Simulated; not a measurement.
# Ti2BI3: one candidate of a structure search

The task: take a trial cell of Ti2BI3 to zero force and stress.

Computed with an electronic-structure code (DFT PBE, scalar-relativistic, plane waves, PAW, unless a step's input says otherwise).

**1. Starting point**

Symmetry: P-3m1, No. 164, trigonal system. The conventional cell has a = 3.548 Å, b = 3.548 Å, c = 8.551 Å, α = 90.00°, β = 90.00°, γ = 120.00°. Ti (site symmetry 3m) is surrounded by 6 I at 2.70 Å. Around B (site symmetry -3m) lie 6 I at 2.18 Å. I (site symmetry 3m) is surrounded by 3 B at 2.18 Å and 3 I at 2.54 Å and 3 Ti at 2.70 Å. I (site symmetry -3m) has 6 Ti at 2.70 Å in its first shell of neighbours.

Coordinates:

```xyz
6
Lattice="3.5481 0.0000 0.0000 -1.7741 3.0727 0.0000 0.0000 0.0000 8.5513" Properties=species:S:1:pos:R:3 pbc="T T T"
Ti    0.0000    2.0485    6.7881
Ti    1.7741    1.0242    1.7632
B     0.0000    0.0000    4.2756
I     1.7741    1.0242    5.0249
I     0.0000    0.0000    0.0000
I     0.0000    2.0485    3.5264
```

Recipe of the guess: close-packed anion layers stacked ABC|A, with sites between them filled layer by layer (P-3m1, No. 164). Lengths come from tabulated atomic sizes and are only a guess.

**2. The guess as it stands, on a coarse mesh**

Contents of input.yaml:

```yaml
crystal:
  lattice:
    - [3.54810193, 0.0, 0.0]
    - [-1.77405097, 3.07274641, 0.0]
    - [0.0, 0.0, 8.55126696]
  atoms:
    - { symbol: Ti, position: [0.33333333, 0.66666667, 0.79380896], spin: 1.0 }
    - { symbol: Ti, position: [0.66666667, 0.33333333, 0.20619104], spin: 1.0 }
    - { symbol: B, position: [0.0, 0.0, 0.5] }
    - { symbol: I, position: [0.66666667, 0.33333333, 0.58761793] }
    - { symbol: I, position: [0.0, 0.0, 0.0] }
    - { symbol: I, position: [0.33333333, 0.66666667, 0.41238207] }
basis:
  ecutwfc: 420
kpoints:
  mp_grid: { grid: [6, 6, 2] }
hamiltonian:
  xc: pbe
scf:
  occupations: { method: gaussian, width: 0.1 }
  lower_state_search: "off"
output:
  forces: true
  stress: true
  eigenvalues: true
  populations: true
magnetization:
  spin_polarized: true
```

Command:

```
$ dft run input.yaml --threads 1 --pin off --max-ram 2560MiB --backend cpu --events-out ev --progress --plain --runs-dir out
```

Log, cut to the lines that bear on the results:

```text
[...]
SCF converged after 16 iterations
Magnetization: 2.2295 μB (40.1147 up, 37.8853 down)
Absolute magnetization: 2.2566 μB (∫|ρ↑−ρ↓|, with the PAW one-centre terms)
Spin contamination: 0.0215 ħ² per cell (⟨S²⟩ above its minimum at these occupations)
Per-site moments (μB) at R_I (Å): [(0.7584650445112101, 1.1149103106747935), (0.75846504451121, 1.1149103106747935), (0.06222521930372565, 0.8997521897683152), (0.012655182062390158, 0.8997521897683152), (0.022333460860660438, 1.114910333685962), (0.012655182062389964, 0.8997521897683152)]
Free energy (F): -27678.122269 eV
[...]
E sigma→0 (E₀):  -27678.108027 eV
Entropy (-TS):   -0.028484 eV (-4.747 meV/atom)
[...]
  atom   4  I      0.00000000    -0.00000000    14.38412526
  atom   5  I      0.00000000    -0.00000000     0.00000000
  atom   6  I     -0.00000000     0.00000000   -14.38412526
[...]
--- Stress (GPa, compression-positive) ---
       64.191353       0.000000       0.000000
       -0.000000      64.191353      -0.000000
        0.000000      -0.000000      72.145018
  P = ⅓ Tr σ = 66.8426 GPa (668.426 kbar)
--- Band table (eV; the first three rows and the last of 28) ---
[...]
--- Löwdin populations: 6 sites ---
  site symbol       q [e]    m [muB]
     0     Ti     11.9761     1.0086
     1     Ti     11.9761     1.0086
     2      B      4.1740     0.0856
     3      I     15.9576    -0.0015
     4      I     16.7384    -0.0077
     5      I     15.9576    -0.0015
  spilling = 0.015645 (of n_electrons = 78.000000)
```

Wall time 32 s (1 thread of Intel Xeon at 2.50GHz (Skylake/Cascade Lake), shared host); peak memory 0.45 GiB.

Site by site:

| atom | moment in the atom's sphere (μB) | Löwdin electrons |
| --- | --- | --- |
| Ti1 | 0.76 | 11.98 |
| Ti2 | 0.76 | 11.98 |
| B3 | 0.06 | 4.17 |
| I4 | 0.01 | 15.96 |
| I5 | 0.02 | 16.74 |
| I6 | 0.01 | 15.96 |

The Löwdin counts miss 1.22 of the 78 electrons, which the atomic orbitals do not span, so they are no charges.

Read-out: pressure 66.8 GPa, largest force 14.38 eV/Å, gap on this mesh none (metal). A guess like this is first relaxed loosely on the coarse mesh.

(Continued in part 2 of 3.)
